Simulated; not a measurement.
Predict the output of the script below (unnamed code through its Python package).

The script, `ili_adiabatic.py`:
```python
"""Vertical and adiabatic ionisation of ILi."""

import dft as az
import numpy as np

BASIS_SET = "def2-SVP"
XC = "cam_b3lyp"
CHARGE = 1


def main() -> None:
    system = (
        az.Crystal.molecule()
        .atom("Li", [0.0, 0.0, 0.0])
        .atom("I", [0.0, 0.0, 2.595])
    )

    model = (
        system.calculation()
        .basis(gaussian=BASIS_SET)
        .functional(XC)
    )
    symbols = [site.symbol for site in system.cartesian_sites]
    start = np.array([site.position_ang for site in system.cartesian_sites], dtype=float)
    r = model.relax(force_tolerance=0.01).run(threads=1, pin="off").report
    end = np.array(r["positions_ang"])

    minimum = az.Crystal.molecule()
    for symbol, place in zip(symbols, end):
        minimum = minimum.atom(symbol, place.tolist())
    ion = (
        minimum.calculation()
        .basis(gaussian=BASIS_SET)
        .functional(XC)
        .charge(CHARGE)
        .spin("collinear", total=1)
    )
    vertical = ion.run(threads=1, pin="off").report
    settled = ion.relax(force_tolerance=0.01, max_steps=80).run(threads=1, pin="off").report
    print(f"vertical ionisation energy   {vertical['free_energy_ev'] - r['free_energy_ev']:.3f} eV")
    print(f"adiabatic, no zero point     {settled['free_energy_ev'] - r['free_energy_ev']:.3f} eV")
    print(f"relaxation energy of the ion {vertical['free_energy_ev'] - settled['free_energy_ev']:.3f} eV")
    ionised = np.array(settled["positions_ang"])
    print("final positions (A) and the move of each atom")
    for symbol, xyz, old in zip(symbols, ionised, end):
        print(f"{symbol:2s} {xyz[0]:10.5f} {xyz[1]:10.5f} {xyz[2]:10.5f}   {np.linalg.norm(xyz - old):7.4f}")


if __name__ == "__main__":
    main()
```

```console
$ python ili_adiabatic.py
vertical ionisation energy   8.722 eV
adiabatic, no zero point     8.534 eV
relaxation energy of the ion 0.188 eV
final positions (A) and the move of each atom
Li    0.00000    0.00000   -0.06305    0.1750
I    -0.00000   -0.00000    2.65805    0.1750
```

What to keep in mind:
- The energies are electronic: no zero-point or thermal terms, and the basis set is short of its limit. The product may relax into another structure. 
- def2 sets replace the cores of elements past krypton by effective core potentials.
- Hardware and time: 14 s on 1 thread of Arm Neoverse V2 (shared host), peak memory 0.19 GiB.

(Lines on the test bed's own set-up are left out of the output.)
